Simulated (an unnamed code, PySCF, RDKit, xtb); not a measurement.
# CH5AlOTe: a search for the lowest isomer, part 2 of 2

Given the formula CH5AlOTe and nothing else, which arrangement of the atoms is the most stable in the gas at 298.15 K, and what are its properties?

xtb, the unnamed code and PySCF; isolated molecules. Earlier steps stand in the parts before.

### Step 12. c651a at CCSD(T)/def2-SVP

input.yaml reads:

```yaml
crystal:
  periodic: [false, false, false]
  atoms:
    - symbol: C
      position_ang: [-1.979089, 0.702808, -2.986904]
    - symbol: Al
      position_ang: [-2.401483, -2.205206, -1.223021]
    - symbol: O
      position_ang: [-0.711526, -1.960831, -1.324146]
    - symbol: Te
      position_ang: [-3.752693, -0.415017, -2.352538]
    - symbol: H
      position_ang: [-1.992504, 0.759579, -4.081997]
    - symbol: H
      position_ang: [-2.039387, 1.705170, -2.546140]
    - symbol: H
      position_ang: [-1.084027, 0.175380, -2.634934]
    - symbol: H
      position_ang: [-3.037167, -3.452533, -0.480499]
    - symbol: H
      position_ang: [-0.026585, -2.527668, -0.959190]
basis:
  gaussian:
    orbitals: def2-SVP
correlation:
  method: ccsd_t
  frozen_orbitals: {C: 1, Te: 4, Al: 5, O: 1, H: 0}
```

Command:

```console
$ dft run input.yaml --threads 2 --pin off --max-ram 4350MiB --events-out events.jsonl --progress --plain --runs-dir runs
```

The log of the run, shortened:

```text
Warning: RAYON_NUM_THREADS=2 ignored (pool sized by the plan → 2); use --threads N
Functional definition: HF
  name "HF"
[...]
1028 factors; integrals over basis functions are off by at most 1.2e-3 eV
[...]
mean field -16992.67592443 eV, -624.4693221735 hartree, gradient 1.6e-6 eV, S^2 0.000000; 0 other end points of the search recorded, 0 dependent functions left out
11 core orbitals not correlated: weight in the atoms' cores, before any rotation towards them, 1.000 or more for the frozen orbitals, at most 0.000 for the correlated occupied ones
reference -16992.67592443 eV, -624.4693221735 hartree; 17, 17 occupied and 69, 69 virtual orbitals, 1028 factors
second order -14.05784621 eV of doubles, -0.00000000 eV of singles
cycle   1  -14.63072792 eV  change   -5.7e-1 eV  update   9.6e-2
[...]
cycle   9  -15.11825409 eV  change   -3.6e-6 eV  update   1.9e-5
perturbative correction -0.40245533 eV, -0.0147899606 hartree
Total energy: -17008.19663385 eV, -625.0396977243 hartree
```

Run time: 6.3 s. Hardware: 2 threads of Intel Xeon 6975P-C (Granite Rapids), shared host.

### Step 13. The ranking

Energies in kcal/mol from c409; G adds the thermal terms to the CCSD(T)/def2-SVP + MP2/def2-TZVPP - MP2/def2-SVP energy. The columns left of the relaxed level are at the tight-binding geometries.

| label | SMILES | spin | GFN2-xTB | HF/STO-3G | r2SCAN-D4/def2-SVP | r2SCAN-D4/def2-SVP, relaxed | HF/def2-SVP | MP2/def2-SVP | CCSD(T)/def2-SVP + MP2/def2-TZVPP - MP2/def2-SVP | G | share at equilibrium | T1 |
| --- | --- | --- | --- | --- | --- | --- | --- | --- | --- | --- | --- | --- |
| c409 | [CH3][Al]([OH])[TeH] | singlet | 0.0 | 0.0 | 0.0 | 0.0 | 0.0 | 0.0 | 0.0 | 0.0 | 100.0 % | 0.011 |
| c651a | C[Te][AlH][OH] | singlet | -3.3 | 14.5 | 16.8 | 13.2 | 13.0 | 12.6 | 11.1 | 13.1 | < 0.1 % | 0.011 |

Lowest found: c409, `[CH3][Al]([OH])[TeH]`, a singlet of point group C1. Bond lengths: C1–Al2 1.940 Å, Al2–O3 1.705 Å, Al2–Te4 2.548 Å, C1–H5 1.103 Å, O3–H6 0.960 Å, Te4–H7 1.667 Å, C1–H8 1.101 Å, C1–H9 1.104 Å. Some angles: C1–Al2–O3 118.2°, C1–Al2–Te4 120.8°, O3–Al2–Te4 121.0°, Al2–C1–H5 110.4°, Al2–C1–H8 113.5°, Al2–C1–H9 110.4°, Al2–O3–H6 128.6°, Al2–Te4–H7 91.3°, H5–C1–H8 107.9°, H5–C1–H9 106.7°.

```xyz
9

C    -2.1978    0.6620    0.6893
Al   -0.6094   -0.3900    0.3239
O     0.6404    0.3286   -0.5859
Te   -0.4007   -2.7789    1.1860
H    -2.6352    1.0377   -0.2515
H     1.4838   -0.0479   -0.8481
H     1.1129   -2.9317    0.5037
H    -2.9806    0.1044    1.2271
H    -1.9406    1.5480    1.2949
```

### Step 14. Density, orbitals and dipole (PBE0/def2-TZVPD)

input.yaml reads:

```yaml
crystal:
  periodic: [false, false, false]
  atoms:
    - {symbol: C, position_ang: [-2.197819, 0.662027, 0.689255]}
    - {symbol: Al, position_ang: [-0.609355, -0.389951, 0.323877]}
    - {symbol: O, position_ang: [0.640370, 0.328604, -0.585900]}
    - {symbol: Te, position_ang: [-0.400727, -2.778895, 1.185990]}
    - {symbol: H, position_ang: [-2.635175, 1.037683, -0.251469]}
    - {symbol: H, position_ang: [1.483816, -0.047941, -0.848108]}
    - {symbol: H, position_ang: [1.112891, -2.931732, 0.503716]}
    - {symbol: H, position_ang: [-2.980637, 0.104391, 1.227135]}
    - {symbol: H, position_ang: [-1.940594, 1.547966, 1.294925]}
basis:
  gaussian: {orbitals: def2-TZVPD}
output: {forces: true, orbitals: {seedname: orbitals}}
hamiltonian: {xc: pbe0}
```

Command:

```console
$ dft run input.yaml --threads 2 --pin off --max-ram 4350MiB --events-out events.jsonl --progress --plain --runs-dir runs
```

The log of the run, shortened:

```text
Warning: RAYON_NUM_THREADS=2 ignored (pool sized by the plan → 2); use --threads N
Functional definition: PBE0
  name "PBE0"
[...]
1384 factors; their error is unknown
[...]
mean field -17053.92975142 eV, -626.7203587960 hartree, gradient 5.1e-5 eV, S^2 0.000000; 0 other end points of the search recorded, 0 dependent functions left out
[...]
reference -17053.92979519 eV, -626.7203604046 hartree; 28, 28 occupied and 196, 196 virtual orbitals, 1384 factors
[...]
Atom 4 at    -2.635175     1.037683    -0.251469 Å, force     0.118571    -0.103114     0.245467 eV/Å
Atom 5 at     1.483816    -0.047941    -0.848108 Å, force    -0.303026     0.039116     0.132635 eV/Å
Atom 6 at     1.112891    -2.931732     0.503716 Å, force    -0.138568     0.011506     0.063352 eV/Å
Atom 7 at    -2.980637     0.104391     1.227135 Å, force     0.244616     0.119275    -0.150098 eV/Å
Atom 8 at    -1.940594     1.547966     1.294925 Å, force    -0.061213    -0.236143    -0.159029 eV/Å
Dipole moment:     0.039261     0.023487    -0.027559 e Å
```

Run time: 6.3 s. Hardware: 2 threads of Intel Xeon 6975P-C (Granite Rapids), shared host; peak memory 0.64 GiB.

### Step 15. Frequencies after a tight-binding relaxation (GFN2-xTB)

start.xyz reads:

```xyz
9
c409
C     -2.197819     0.662027     0.689255
Al    -0.609355    -0.389951     0.323877
O      0.640370     0.328604    -0.585900
Te    -0.400727    -2.778895     1.185990
H     -2.635175     1.037683    -0.251469
H      1.483816    -0.047941    -0.848108
H      1.112891    -2.931732     0.503716
H     -2.980637     0.104391     1.227135
H     -1.940594     1.547966     1.294925
```

Command:

```console
$ xtb start.xyz --gfn 2 --ohess tight
```

The log of the run, shortened:

```text
[...]
         ::                     SUMMARY                     ::
         :::::::::::::::::::::::::::::::::::::::::::::::::::::
         :: total energy             -12.991550391773 Eh    ::
         :: gradient norm              0.000124662618 Eh/a0 ::
         :: HOMO-LUMO gap              3.579936869546 eV    ::
         ::.................................................::
         :: SCC energy               -13.101535196974 Eh    ::
         :: -> isotropic ES            0.050263461602 Eh    ::
         :: -> anisotropic ES          0.002321531736 Eh    ::
         :: -> anisotropic XC         -0.001900903957 Eh    ::
         :: -> dispersion             -0.004693886223 Eh    ::
         :: repulsion energy           0.109984805201 Eh    ::
         :: add. restraining           0.000000000000 Eh    ::
         :: total charge              -0.000000000000 e     ::
         :::::::::::::::::::::::::::::::::::::::::::::::::::::
[...]
          | TOTAL ENERGY              -12.991550391770 Eh   |
          | TOTAL ENTHALPY            -12.928752565602 Eh   |
          | TOTAL FREE ENERGY         -12.971776345600 Eh   |
          | GRADIENT NORM               0.000124652503 Eh/α |
[...]
```

### Step 16. Electronic excitations (TD-PBE0/def2-SVPD)

An in-house driver calls PySCF's response routines at TD-PBE0/def2-SVPD; it has no typed input.

The log of the run:

```text
coarse grid: 37104 points
cycle   1  E = -624.4753696129  dE = -2.615e+01  |g| = 2.893e+00  |ddm| = 1.106e+01
cycle   2  E = -620.8929194920  dE =  3.582e+00  |g| = 3.421e+00  |ddm| = 2.265e+01
cycle   3  E = -624.5800477707  dE = -3.687e+00  |g| = 1.567e+00  |ddm| = 2.082e+01
cycle   4  E = -626.1648578260  dE = -1.585e+00  |g| = 9.950e-01  |ddm| = 4.147e+00
cycle   5  E = -626.4499640781  dE = -2.851e-01  |g| = 3.064e-01  |ddm| = 1.149e+00
cycle   6  E = -626.4928736460  dE = -4.291e-02  |g| = 1.364e-01  |ddm| = 6.195e-01
cycle   7  E = -626.4968196802  dE = -3.946e-03  |g| = 8.146e-02  |ddm| = 2.604e-01
cycle   8  E = -626.4982322363  dE = -1.413e-03  |g| = 1.561e-02  |ddm| = 1.175e-01
cycle   9  E = -626.4983059272  dE = -7.369e-05  |g| = 4.096e-03  |ddm| = 2.868e-02
cycle  10  E = -626.4983121853  dE = -6.258e-06  |g| = 7.739e-04  |ddm| = 7.466e-03
final grid: 75216 points
cycle  11  E = -626.4983451717  dE = -4.241e-08  |g| = 7.824e-04  |ddm| = 3.390e-03
cycle  12  E = -626.4983451171  dE =  5.454e-08  |g| = 8.964e-04  |ddm| = 2.249e-03
cycle  13  E = -626.4983453622  dE = -2.451e-07  |g| = 7.586e-05  |ddm| = 1.163e-03
cycle  14  E = -626.4983453635  dE = -1.252e-09  |g| = 2.280e-05  |ddm| = 1.049e-04
cycle  15  E = -626.4983453636  dE = -1.064e-10  |g| = 2.737e-06  |ddm| = 2.830e-05
converged SCF energy = -626.4983453636

Static polarisability (au): isotropic 88.143, principal 74.239 81.963 108.227

Singlet excitations
state   eV       nm        f      main configurations
  1   4.5567    272.1   0.00001   H->L+1 0.94
  2   4.8530    255.5   0.06638   H->L 0.93
  3   5.1916    238.8   0.05021   H->L+2 0.86, H-1->L+1 0.09
  4   5.9070    209.9   0.00739   H-1->L+1 0.52, H-1->L 0.45
  5   5.9299    209.1   0.00173   H-1->L+2 0.94
  6   6.0732    204.1   0.00349   H->L+3 0.89
  7   6.3052    196.6   0.43262   H-1->L 0.49, H-1->L+1 0.34
  8   6.3152    196.3   0.00424   H->L+4 0.95

Triplet excitations (Tamm-Dancoff, eV): 4.0835 4.4687 4.5544
```

The roots found:

| excited state | energy (eV) | strength |
| --- | --- | --- |
| 1 | 4.557 | 0.0000 |
| 2 | 4.853 | 0.0664 |
| 3 | 5.192 | 0.0502 |
| 4 | 5.907 | 0.0074 |
| 5 | 5.930 | 0.0017 |
| 6 | 6.073 | 0.0035 |
| 7 | 6.305 | 0.4326 |
| 8 | 6.315 | 0.0042 |

### Step 17. The cation at the same geometry (PBE0/def2-TZVPD)

Edit input.yaml of step 14 so:

```diff
@@ -13,4 +13,9 @@
 basis:
-  gaussian: {orbitals: def2-TZVPD}
-output: {forces: true, orbitals: {seedname: orbitals}}
-hamiltonian: {xc: pbe0}
+  gaussian:
+    orbitals: def2-TZVPD
+total_charge: 1
+magnetization:
+  spin_polarized: true
+  initial_magnetization: 1
+hamiltonian:
+  xc: pbe0
```

Command:

```console
$ dft run input.yaml --threads 2 --pin off --max-ram 4350MiB --events-out events.jsonl --progress --plain --runs-dir runs
```

The log of the run, shortened:

```text
Warning: RAYON_NUM_THREADS=2 ignored (pool sized by the plan → 2); use --threads N
[... 2 set-up lines as earlier in the session ...]
[...]
1384 factors; their error is unknown
[...]
mean field -17045.23134268 eV, -626.4006981707 hartree, gradient 2.2e-5 eV, S^2 0.754429; 2 other end points of the search recorded, 0 dependent functions left out
reference -17045.23138167 eV, -626.4006996034 hartree; 28, 27 occupied and 196, 197 virtual orbitals, 1384 factors
Total energy: -17045.23138167 eV, -626.4006996034 hartree
```

Run time: 11 s. Hardware: 2 threads of Intel Xeon 6975P-C (Granite Rapids), shared host; peak memory 0.79 GiB.

Difference from the parent: 8.70 eV.

### Step 18. The anion at the same geometry (PBE0/def2-TZVPD)

Edit input.yaml of step 17 so:

```diff
@@ -15,3 +15,3 @@
     orbitals: def2-TZVPD
-total_charge: 1
+total_charge: -1
 magnetization:
@@ -20,2 +20,4 @@
 hamiltonian:
-  xc: pbe0
+  xc: {name: PBE0}
+scf:
+  lower_state_search: off
```

Command:

```console
$ dft run input.yaml --threads 2 --pin off --max-ram 4350MiB --events-out events.jsonl --progress --plain --runs-dir runs
```

The log of the run, shortened:

```text
Warning: RAYON_NUM_THREADS=2 ignored (pool sized by the plan → 2); use --threads N
[... 2 set-up lines as earlier in the session ...]
[...]
1384 factors; their error is unknown
[...]
mean field -17053.65880397 eV, -626.7104016610 hartree, gradient 7.7e-6 eV, S^2 0.751088; 0 other end points of the search recorded, 0 dependent functions left out
reference -17053.65884085 eV, -626.7104030162 hartree; 29, 28 occupied and 195, 196 virtual orbitals, 1384 factors
Total energy: -17053.65884085 eV, -626.7104030162 hartree
Checks for a lower state left out: stability, starts, cluster_reference, orbital_swaps, neighbouring_geometries, increment
```

It took 7.5 s on 2 threads of Intel Xeon 6975P-C (Granite Rapids), shared host; peak memory 0.71 GiB.

Parent less the species with the added electron: -0.27 eV. The extra electron isn't bound at this geometry, so the number measures the basis, not the molecule.

### Step 19. The triplet at the same geometry (PBE0/def2-TZVPD)

Edit input.yaml of step 18 so:

```diff
@@ -13,11 +13,4 @@
 basis:
-  gaussian:
-    orbitals: def2-TZVPD
-total_charge: -1
-magnetization:
-  spin_polarized: true
-  initial_magnetization: 1
-hamiltonian:
-  xc: {name: PBE0}
-scf:
-  lower_state_search: off
+  gaussian: {orbitals: def2-TZVPD}
+magnetization: {spin_polarized: true, initial_magnetization: 2}
+hamiltonian: {xc: {name: PBE0}}
```

Command:

```console
$ dft run input.yaml --threads 2 --pin off --max-ram 4350MiB --events-out events.jsonl --progress --plain --runs-dir runs
```

The log of the run, shortened:

```text
Warning: RAYON_NUM_THREADS=2 ignored (pool sized by the plan → 2); use --threads N
[... 2 set-up lines as earlier in the session ...]
[...]
1384 factors; their error is unknown
[...]
mean field -17049.83074367 eV, -626.5697230395 hartree, gradient 1.6e-5 eV, S^2 2.006863; 8 other end points of the search recorded, 0 dependent functions left out
reference -17049.83079643 eV, -626.5697249784 hartree; 29, 27 occupied and 195, 197 virtual orbitals, 1384 factors
Total energy: -17049.83079643 eV, -626.5697249784 hartree
```

Run time: 22 s. Hardware: 2 threads of Intel Xeon 6975P-C (Granite Rapids), shared host; peak memory 0.85 GiB.

It lies 4.10 eV above the singlet.

### Step 20. Outcome

The summary covers parts 1 to 2.

| quantity | value |
| --- | --- |
| lowest structure found | [CH3][Al]([OH])[TeH], singlet, C1 |
| next finalist | C[Te][AlH][OH], singlet, 13.1 kcal/mol higher in G |
| share at equilibrium, among the finalists | 100.0 % |
| funnel | 93 starts, 64 minima at GFN2-xTB, 16 screening runs, 3 rescued, 3 relaxed, 2 ranked |
| harmonic wavenumbers, lowest and highest (r2SCAN-D4/def2-SVP) | 22 and 3949 cm⁻¹ |
| rotational constants, same geometry | 0.1875, 0.04264, 0.03497 cm⁻¹ |
| dipole moment (PBE0/def2-TZVPD) | 0.26 D |
| HOMO energy (PBE0/def2-TZVPD) | -6.66 eV |
| LUMO energy (PBE0/def2-TZVPD) | -0.74 eV |
| HOMO–LUMO gap (PBE0/def2-TZVPD) | 5.92 eV |
| lowest excitation (TD-PBE0/def2-SVPD) | 4.56 eV (f = 0.000) |
| strongest of the states computed, same level | 6.31 eV (f = 0.433) |
| lowest triplet excitation, same level, Tamm-Dancoff | 4.08 eV |
| vertical ionisation energy | 8.70 eV |
| vertical electron affinity | -0.27 eV (unbound: the value depends on the basis) |
| vertical triplet less singlet | +4.10 eV |

In words: The lowest structure found is `[CH3][Al]([OH])[TeH]`. The margin of 13.1 kcal/mol over the next finalist is beyond the usual error of the last level; it says nothing of structures that weren't ranked. HF/STO-3G, r2SCAN-D4/def2-SVP, r2SCAN-D4/def2-SVP, relaxed, HF/def2-SVP and MP2/def2-SVP already put its bonding pattern lowest among the structures in one piece; GFN2-xTB favours the singlet C[O][AlH][TeH] (c962a, not a finalist). Spin-orbit coupling, which matters for elements this heavy, is left out. One minimum inside the window was never screened. Lowest found is not proven lowest: the search is finite, and each finalist counts with one conformer. Patterns outside the rules of the enumeration were met only by chance. The lowest isomer need not be the one that is made and kept in a bottle, which depends on barriers.
